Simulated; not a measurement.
# CsK2: the cost of one run

Computed with an electronic-structure code (DFT PBE, scalar-relativistic, plane waves, PAW, unless a step's input says otherwise).

**1. The structure to begin with**

It takes space group I4/mmm (No. 139, tetragonal). The conventional cell has a = 5.343 Å, b = 5.343 Å, c = 8.763 Å, α = 90.00°, β = 90.00°, γ = 90.00°. K (site symmetry 4mm) is surrounded by 1 K at 1.63 Å. Cs (site symmetry 4/mmm) has 10 K at 3.57 to 3.86 Å as nearest neighbours.

Structure file:

```
CELL_PARAMETERS angstrom
-2.67135 2.67135 4.38129
2.67135 -2.67135 4.38129
2.67135 2.67135 -4.38129
ATOMIC_POSITIONS crystal
K 0.59300 0.59300 0.00000
K 0.40700 0.40700 0.00000
Cs 0.00000 0.00000 0.00000
```

(A quick probe on a coarse mesh, which set the mesh and smearing, is not shown.)

**3. Coarse relaxation**

Contents of input.yaml:

```yaml
crystal:
  lattice:
    - [-2.6713499137, 2.6713499137, 4.3812885473]
    - [2.6713499137, -2.6713499137, 4.3812885473]
    - [2.6713499137, 2.6713499137, -4.3812885473]
  atoms:
    - { symbol: K, position: [0.593, 0.593, 0.0] }
    - { symbol: K, position: [0.407, 0.407, 0.0] }
    - { symbol: Cs, position: [0.0, 0.0, 0.0] }
basis:
  ecutwfc: 420
kpoints:
  mp_grid: { grid: [4, 4, 4] }
hamiltonian:
  xc: pbe
scf:
  occupations: { method: gaussian, width: 0.1 }
  lower_state_search: "off"
output:
  forces: true
  stress: true
  eigenvalues: true
relax:
  adjacent_minimum: "off"
  f_tol: 0.04
  max_steps: 70
  cell: { stress_tol: 0.4 }
```

Run with:

```
$ dft run input.yaml --threads 1 --pin off --max-ram 2560MiB --backend cpu --events-out ev --progress --plain --runs-dir out
```

Q: Estimate wall time and peak memory on 1 thread of Arm Neoverse V2, shared host.

About 49 s, with a peak of 0.52 GiB.
